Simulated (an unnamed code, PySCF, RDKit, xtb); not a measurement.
# Which structure has the formula GaAlSiH4O?, part 2 of 2

Task: start from the formula GaAlSiH4O, draw up candidate structures, narrow them down in stages, and characterise the one that lies lowest at 600 K.

xtb, the unnamed code and PySCF; isolated molecules.

### Step 12. c406 at CCSD(T)/def2-SVP

File input.yaml:

```yaml
crystal:
  periodic: [false, false, false]
  atoms:
    - {symbol: Al, position_ang: [-0.914740, 0.266843, -0.075735]}
    - {symbol: Ga, position_ang: [0.971917, -0.554658, -1.660324]}
    - {symbol: O, position_ang: [0.547699, -0.527711, 0.629243]}
    - {symbol: Si, position_ang: [1.461595, -1.092208, 1.900674]}
    - {symbol: H, position_ang: [-1.059225, -0.884138, -1.290575]}
    - {symbol: H, position_ang: [-2.098874, 0.789767, 0.829278]}
    - {symbol: H, position_ang: [0.489839, -0.695775, 3.042961]}
    - {symbol: H, position_ang: [-0.001501, 1.214679, -1.119321]}
basis:
  gaussian: {orbitals: def2-SVP}
correlation: {method: ccsd_t, frozen_orbitals: {Al: 5, H: 0, Si: 5, O: 1, Ga: 9}}
```

Command:

```sh
$ dft run input.yaml --threads 2 --pin off --max-ram 4350MiB --events-out events.jsonl --progress --plain --runs-dir runs
```

Output (excerpt; [...] marks lines left out):

```text
Warning: RAYON_NUM_THREADS=2 ignored (pool sized by the plan → 2); use --threads N
Functional definition: HF
  name "HF"
[...]
977 factors; integrals over basis functions are off by at most 1.0e-3 eV
[...]
mean field -68867.80832894 eV, -2530.8452758113 hartree, gradient 2.9e-6 eV, S^2 0.000000; 0 other end points of the search recorded, 0 dependent functions left out; unrestricted orbitals would lower it
20 core orbitals not correlated: weight in the atoms' cores, before any rotation towards them, 1.000 or more for the frozen orbitals, at most 0.000 for the correlated occupied ones
reference -68867.80832894 eV, -2530.8452758113 hartree; 15, 15 occupied and 67, 67 virtual orbitals, 977 factors
second order -14.74179688 eV of doubles, -0.00000000 eV of singles
cycle   1  -14.94232980 eV  change   -2.0e-1 eV  update   1.3e-1
[...]
cycle  10  -15.74594252 eV  change    1.3e-5 eV  update   1.6e-5
perturbative correction -0.48530582 eV, -0.0178346601 hartree
Total energy: -68884.03957728 eV, -2531.4417631862 hartree
```

It took 3.9 s on 2 threads of Intel Xeon 6975P-C (Granite Rapids), shared host.

For c406 the log finds that unrestricted Hartree-Fock orbitals lie lower, a sign to watch the closed-shell reference there.

### Step 13. Putting it together

Energies in kcal/mol from c165; G adds the thermal terms to the CCSD(T)/def2-SVP + MP2/def2-TZVPP - MP2/def2-SVP energy.

```tsv
label	SMILES	spin	PBE0-D3(BJ)/def2-SVP	HF/def2-SVP	MP2/def2-SVP	CCSD(T)/def2-SVP + MP2/def2-TZVPP - MP2/def2-SVP	G	share at equilibrium	T1
c165	[Ga][O]1[AlH2][SiH2]1 ‡	singlet	0.0	0.0	0.0	0.0	0.0	100.0 %	0.015
c406	[SiH][O][AlH3][Ga] ‡	singlet	17.5	19.5	20.4	14.0	13.2	< 0.1 %	0.016
c438ar	[O]1[AlH][GaH2][SiH]1 ‡	singlet	21.0	30.2	22.8	17.6	17.9	< 0.1 %	0.017
```

‡ marks the bonded skeleton alone, with all bonds drawn single: no Lewis structure was assigned that passes a check against the bond lengths.

Lowest found: c165, `[Ga][O]1[AlH2][SiH2]1` ‡, a singlet of point group Cs. Bond lengths: Al1–O3 1.909 Å, Ga2–O3 1.871 Å, Al1–Si4 2.390 Å, O3–Si4 1.833 Å, Al1–H5 1.591 Å, Si4–H6 1.505 Å, Si4–H7 1.505 Å, Al1–H8 1.591 Å. Some angles: Al1–O3–Ga2 155.2°, Al1–O3–Si4 79.3°, Ga2–O3–Si4 125.4°, O3–Al1–Si4 48.9°, Al1–Si4–O3 51.7°, O3–Al1–H5 111.7°, O3–Al1–H8 111.7°, Si4–Al1–H5 118.1°, Si4–Al1–H8 118.1°, Al1–Si4–H6 126.6°.

```xyz
8

Al   -1.5031   -0.5125    1.0983
Ga    1.8478    0.5579    2.2184
O     0.3375   -0.0465    1.2939
Si    0.3066   -0.5760   -0.4609
H    -2.4405    0.7730    1.1064
H     0.8848    0.5929   -1.2122
H     1.3778   -1.6296   -0.5499
H    -1.8598   -1.8467    1.8880
```

‡ marks the bonded skeleton alone, with all bonds drawn single: no Lewis structure was assigned that passes a check against the bond lengths.

### Step 14. Density, orbitals and dipole (PBE0/def2-TZVPD)

File input.yaml:

```yaml
crystal:
  periodic: [false, false, false]
  atoms:
    - {symbol: Al, position_ang: [-1.503100, -0.512526, 1.098252]}
    - {symbol: Ga, position_ang: [1.847800, 0.557913, 2.218438]}
    - {symbol: O, position_ang: [0.337539, -0.046512, 1.293883]}
    - {symbol: Si, position_ang: [0.306601, -0.576046, -0.460910]}
    - {symbol: H, position_ang: [-2.440451, 0.772956, 1.106393]}
    - {symbol: H, position_ang: [0.884781, 0.592937, -1.212233]}
    - {symbol: H, position_ang: [1.377843, -1.629570, -0.549887]}
    - {symbol: H, position_ang: [-1.859843, -1.846723, 1.888045]}
basis:
  gaussian:
    orbitals: def2-TZVPD
total_charge: 0
hamiltonian:
  xc: {name: PBE0}
output: {forces: true, orbitals: {seedname: orbitals}}
```

Command:

```sh
$ dft run input.yaml --threads 2 --pin off --max-ram 4350MiB --events-out events.jsonl --progress --plain --runs-dir runs
```

Output (excerpt; [...] marks lines left out):

```text
Warning: RAYON_NUM_THREADS=2 ignored (pool sized by the plan → 2); use --threads N
[... 2 set-up lines as earlier in the session ...]
[...]
1402 factors; their error is unknown
[...]
mean field -68951.93995864 eV, -2533.9370561764 hartree, gradient 1.2e-5 eV, S^2 0.000000; 0 other end points of the search recorded, 0 dependent functions left out
[...]
reference -68951.94000033 eV, -2533.9370577085 hartree; 35, 35 occupied and 181, 181 virtual orbitals, 1402 factors
[...]
Atom 3 at     0.306601    -0.576046    -0.460910 Å, force     0.070832     0.123147     0.361031 eV/Å
Atom 4 at    -2.440451     0.772956     1.106393 Å, force     0.030260    -0.034065     0.018602 eV/Å
Atom 5 at     0.884781     0.592937    -1.212233 Å, force    -0.031705    -0.094784     0.062349 eV/Å
Atom 6 at     1.377843    -1.629570    -0.549887 Å, force    -0.073300     0.091804     0.006613 eV/Å
Atom 7 at    -1.859843    -1.846723     1.888045 Å, force     0.012115     0.046901    -0.005851 eV/Å
Dipole moment:     0.631934     0.232220     0.313890 e Å
```

Wall time 5.4 s (2 threads of Intel Xeon 6975P-C (Granite Rapids), shared host); peak memory 0.69 GiB.

### Step 15. Frequencies after a tight-binding relaxation (GFN2-xTB)

File start.xyz:

```xyz
8
c165
Al    -1.503100    -0.512526     1.098252
Ga     1.847800     0.557913     2.218438
O      0.337539    -0.046512     1.293883
Si     0.306601    -0.576046    -0.460910
H     -2.440451     0.772956     1.106393
H      0.884781     0.592937    -1.212233
H      1.377843    -1.629570    -0.549887
H     -1.859843    -1.846723     1.888045
```

Command:

```sh
$ xtb start.xyz --gfn 2 --ohess tight
```

Output (excerpt; [...] marks lines left out):

```text
[...]
         ::                     SUMMARY                     ::
         :::::::::::::::::::::::::::::::::::::::::::::::::::::
         :: total energy             -10.236884023782 Eh    ::
         :: gradient norm              0.000197402077 Eh/a0 ::
         :: HOMO-LUMO gap              3.369414265443 eV    ::
         ::.................................................::
         :: SCC energy               -10.278977454452 Eh    ::
         :: -> isotropic ES            0.083127073431 Eh    ::
         :: -> anisotropic ES         -0.010045234285 Eh    ::
         :: -> anisotropic XC         -0.016137962246 Eh    ::
         :: -> dispersion             -0.006844491151 Eh    ::
         :: repulsion energy           0.042093430670 Eh    ::
         :: add. restraining           0.000000000000 Eh    ::
         :: total charge               0.000000000000 e     ::
         :::::::::::::::::::::::::::::::::::::::::::::::::::::
[...]
          | TOTAL ENERGY              -10.236884023781 Eh   |
          | TOTAL ENTHALPY            -10.197475133150 Eh   |
          | TOTAL FREE ENERGY         -10.239097655406 Eh   |
          | GRADIENT NORM               0.000197436501 Eh/α |
[...]
```

### Step 16. Electronic excitations (TD-B3LYP/def2-SVPD)

An in-house driver calls PySCF's response routines at TD-B3LYP/def2-SVPD; it has no typed input.

Output:

```text
coarse grid: 35248 points
cycle   1  E = -2533.9344912959  dE = -4.095e-01  |g| = 9.262e-01  |ddm| = 3.959e+00
cycle   2  E = -2532.7008763897  dE =  1.234e+00  |g| = 2.489e+00  |ddm| = 3.563e+00
cycle   3  E = -2534.0825228787  dE = -1.382e+00  |g| = 2.406e-01  |ddm| = 2.454e+00
cycle   4  E = -2534.0910915543  dE = -8.569e-03  |g| = 1.454e-01  |ddm| = 5.746e-01
cycle   5  E = -2534.0939230480  dE = -2.831e-03  |g| = 1.858e-02  |ddm| = 2.600e-01
cycle   6  E = -2534.0940377634  dE = -1.147e-04  |g| = 4.177e-03  |ddm| = 4.004e-02
cycle   7  E = -2534.0940426206  dE = -4.857e-06  |g| = 6.009e-04  |ddm| = 9.077e-03
final grid: 69808 points
cycle   8  E = -2534.0940093120  dE = -1.085e-07  |g| = 4.513e-04  |ddm| = 5.429e-03
cycle   9  E = -2534.0940093294  dE = -1.738e-08  |g| = 3.993e-04  |ddm| = 2.040e-03
cycle  10  E = -2534.0940093822  dE = -5.280e-08  |g| = 9.853e-05  |ddm| = 9.001e-04
cycle  11  E = -2534.0940093842  dE = -1.947e-09  |g| = 2.788e-05  |ddm| = 1.289e-04
cycle  12  E = -2534.0940093843  dE = -1.746e-10  |g| = 4.910e-06  |ddm| = 3.432e-05
converged SCF energy = -2534.0940093843

Static polarisability (au): isotropic 100.804, principal 85.443 101.758 115.211

Singlet excitations
state   eV       nm        f      main configurations
  1   3.3571    369.3   0.04755   H->L 0.99
  2   3.4019    364.5   0.01409   H->L+1 1.00
  3   4.5623    271.8   0.06809   H->L+2 0.94
  4   4.7305    262.1   0.00145   H-1->L 0.98
  5   4.9033    252.9   0.00868   H-1->L+1 0.99
  6   5.4123    229.1   0.14924   H->L+3 0.90
  7   5.5682    222.7   0.00019   H-3->L 0.96
  8   5.6409    219.8   0.11794   H-2->L 0.82, H-3->L+1 0.10

Triplet excitations (Tamm-Dancoff, eV): 3.0571 3.2129 3.7271
```

The roots found:

```tsv
excited state	energy (eV)	strength
1	3.357	0.0476
2	3.402	0.0141
3	4.562	0.0681
4	4.731	0.0014
5	4.903	0.0087
6	5.412	0.1492
7	5.568	0.0002
8	5.641	0.1179
```

### Step 17. NMR shieldings (GIAO PBE0/pcSseg-1)

An in-house driver calls PySCF's response routines at GIAO PBE0/pcSseg-1; it has no typed input.

Output:

```text
coarse grid: 35248 points
cycle   1  E = -2533.4847936814  dE = -4.684e-01  |g| = 1.175e+00  |ddm| = 2.668e+00
cycle   2  E = -2532.6074732306  dE =  8.773e-01  |g| = 2.324e+00  |ddm| = 1.992e+00
cycle   3  E = -2533.6216114902  dE = -1.014e+00  |g| = 4.515e-01  |ddm| = 1.629e+00
cycle   4  E = -2533.6570099996  dE = -3.540e-02  |g| = 1.216e-01  |ddm| = 3.705e-01
cycle   5  E = -2533.6584969808  dE = -1.487e-03  |g| = 2.318e-02  |ddm| = 1.046e-01
cycle   6  E = -2533.6586230535  dE = -1.261e-04  |g| = 4.916e-03  |ddm| = 3.112e-02
cycle   7  E = -2533.6586285531  dE = -5.500e-06  |g| = 6.352e-04  |ddm| = 5.490e-03
final grid: 69808 points
cycle   8  E = -2533.6586104158  dE = -5.562e-08  |g| = 6.579e-04  |ddm| = 1.427e-03
cycle   9  E = -2533.6586103837  dE =  3.212e-08  |g| = 8.282e-04  |ddm| = 8.192e-04
cycle  10  E = -2533.6586104579  dE = -7.427e-08  |g| = 1.559e-04  |ddm| = 5.191e-04
cycle  11  E = -2533.6586104626  dE = -4.658e-09  |g| = 2.370e-05  |ddm| = 1.100e-04
cycle  12  E = -2533.6586104627  dE = -7.003e-11  |g| = 4.652e-06  |ddm| = 2.046e-05
converged SCF energy = -2533.6586104627

GIAO shielding tensors (ppm)
atom      isotropic    diamagn.    paramagn.     s11        s22        s33       span
  0 Al     447.132     793.211    -346.079    359.382    410.176    571.838    212.456
  1 Ga    1987.797    2637.577    -649.780   1616.441   1742.448   2604.501    988.060
  2 O      226.108     407.256    -181.148     17.037    287.003    374.285    357.248
  3 Si     398.628     879.080    -480.452    344.531    380.538    470.817    126.286
  4 H       26.956      28.050      -1.094     23.726     25.245     31.897      8.172
  5 H       26.438      29.888      -3.450     22.654     25.444     31.216      8.562
  6 H       26.435      29.502      -3.067     22.657     25.450     31.199      8.542
  7 H       26.957      27.797      -0.839     23.725     25.251     31.896      8.171
```

Isotropic shieldings (absolute, not shifts):

```tsv
atoms	shielding (ppm)
Al1	447.1
Ga2	1987.8
O3	226.1
Si4	398.6
H5	26.96
H6	26.44
H7	26.44
H8	26.96
```

### Step 18. The cation at the same geometry (PBE0/def2-TZVPD)

input.yaml, as its differences from that of step 14:

```diff
@@ -14,5 +14,7 @@
     orbitals: def2-TZVPD
-total_charge: 0
+total_charge: 1
+magnetization:
+  spin_polarized: true
+  initial_magnetization: 1
 hamiltonian:
-  xc: {name: PBE0}
-output: {forces: true, orbitals: {seedname: orbitals}}
+  xc: pbe0
```

Command:

```sh
$ dft run input.yaml --threads 2 --pin off --max-ram 4350MiB --events-out events.jsonl --progress --plain --runs-dir runs
```

Output (excerpt; [...] marks lines left out):

```text
Warning: RAYON_NUM_THREADS=2 ignored (pool sized by the plan → 2); use --threads N
[... 2 set-up lines as earlier in the session ...]
[...]
1402 factors; their error is unknown
[...]
mean field -68943.71842303 eV, -2533.6349203156 hartree, gradient 6.5e-5 eV, S^2 0.754008; 2 other end points of the search recorded, 0 dependent functions left out
reference -68943.71846081 eV, -2533.6349217041 hartree; 35, 34 occupied and 181, 182 virtual orbitals, 1402 factors
Total energy: -68943.71846081 eV, -2533.6349217041 hartree
```

Run time: 8.7 s. Hardware: 2 threads of Intel Xeon 6975P-C (Granite Rapids), shared host; peak memory 0.88 GiB.

Difference from the parent: 8.22 eV.

### Step 19. The anion at the same geometry (PBE0/def2-TZVPD)

input.yaml, as its differences from that of step 18:

```diff
@@ -14,3 +14,3 @@
     orbitals: def2-TZVPD
-total_charge: 1
+total_charge: -1
 magnetization:
@@ -19,2 +19,4 @@
 hamiltonian:
-  xc: pbe0
+  xc: {name: PBE0}
+scf:
+  lower_state_search: off
```

Command:

```sh
$ dft run input.yaml --threads 2 --pin off --max-ram 4350MiB --events-out events.jsonl --progress --plain --runs-dir runs
```

Output (excerpt; [...] marks lines left out):

```text
Warning: RAYON_NUM_THREADS=2 ignored (pool sized by the plan → 2); use --threads N
[... 2 set-up lines as earlier in the session ...]
[...]
1402 factors; their error is unknown
[...]
mean field -68952.43562169 eV, -2533.9552714575 hartree, gradient 4.9e-6 eV, S^2 0.754850; 0 other end points of the search recorded, 0 dependent functions left out
reference -68952.43567463 eV, -2533.9552734031 hartree; 36, 35 occupied and 180, 181 virtual orbitals, 1402 factors
Total energy: -68952.43567463 eV, -2533.9552734031 hartree
Checks for a lower state left out: stability, starts, cluster_reference, orbital_swaps, neighbouring_geometries, increment
```

Wall time 6.6 s (2 threads of Intel Xeon 6975P-C (Granite Rapids), shared host); peak memory 0.8 GiB.

Parent less the species with the added electron: 0.50 eV.

### Step 20. The triplet at the same geometry (PBE0/def2-TZVPD)

input.yaml, as its differences from that of step 19:

```diff
@@ -1 +1,4 @@
+basis:
+  gaussian:
+    orbitals: def2-TZVPD
 crystal:
@@ -11,12 +14,6 @@
     - {symbol: H, position_ang: [-1.859843, -1.846723, 1.888045]}
-basis:
-  gaussian:
-    orbitals: def2-TZVPD
-total_charge: -1
 magnetization:
   spin_polarized: true
-  initial_magnetization: 1
+  initial_magnetization: 2
 hamiltonian:
   xc: {name: PBE0}
-scf:
-  lower_state_search: off
```

Command:

```sh
$ dft run input.yaml --threads 2 --pin off --max-ram 4350MiB --events-out events.jsonl --progress --plain --runs-dir runs
```

Output (excerpt; [...] marks lines left out):

```text
Warning: RAYON_NUM_THREADS=2 ignored (pool sized by the plan → 2); use --threads N
[... 2 set-up lines as earlier in the session ...]
[...]
1402 factors; their error is unknown
[...]
mean field -68948.67747978 eV, -2533.8171622897 hartree, gradient 7.3e-6 eV, S^2 2.009122; 4 other end points of the search recorded, 0 dependent functions left out
reference -68948.67752602 eV, -2533.8171639892 hartree; 36, 34 occupied and 180, 182 virtual orbitals, 1402 factors
Total energy: -68948.67752602 eV, -2533.8171639892 hartree
```

It took 32 s on 2 threads of Intel Xeon 6975P-C (Granite Rapids), shared host; peak memory 1.3 GiB.

It lies 3.26 eV above the singlet.

### Step 21. What came out

This closing draws on all 2 parts.

```
                                                       quantity                                                                               value
                                         lowest structure found                                                [Ga][O]1[AlH2][SiH2]1 ‡, singlet, Cs
                                                  next finalist                            [SiH][O][AlH3][Ga] ‡, singlet, 13.2 kcal/mol higher in G
                      share at equilibrium, among the finalists                                                                             100.0 %
                                                         funnel  42 starts, 28 minima at GFN2-xTB, 9 screening runs, 4 rescued, 3 relaxed, 3 ranked
harmonic wavenumbers, lowest and highest (PBE0-D3(BJ)/def2-SVP)                                                                    46 and 2174 cm⁻¹
                            rotational constants, same geometry                                                        0.1722, 0.0472, 0.03818 cm⁻¹
                                dipole moment (PBE0/def2-TZVPD)                                                                              3.57 D
                                  HOMO energy (PBE0/def2-TZVPD)                                                                            -6.41 eV
                                  LUMO energy (PBE0/def2-TZVPD)                                                                            -1.99 eV
                                HOMO–LUMO gap (PBE0/def2-TZVPD)                                                                             4.41 eV
                         lowest excitation (TD-B3LYP/def2-SVPD)                                                                 3.36 eV (f = 0.048)
                   strongest of the states computed, same level                                                                 5.41 eV (f = 0.149)
            lowest triplet excitation, same level, Tamm-Dancoff                                                                             3.06 eV
                                     vertical ionisation energy                                                                             8.22 eV
                                     vertical electron affinity                                                                             0.50 eV
                                  vertical triplet less singlet                                                                            +3.26 eV
```

What this shows: The lowest structure found is `[Ga][O]1[AlH2][SiH2]1` ‡. Among the finalists first place is clear (13.2 kcal/mol); structures outside the list aren't covered. PBE0-D3(BJ)/def2-SVP, HF/def2-SVP and MP2/def2-SVP already put its bonding pattern lowest among the structures in one piece. Lowest found is not proven lowest: the search is finite, and each finalist counts with one conformer. Patterns outside the rules of the enumeration were met only by chance. The lowest isomer need not be the one that is made and kept in a bottle, which depends on barriers.

‡ marks the bonded skeleton alone, with all bonds drawn single: no Lewis structure was assigned that passes a check against the bond lengths.
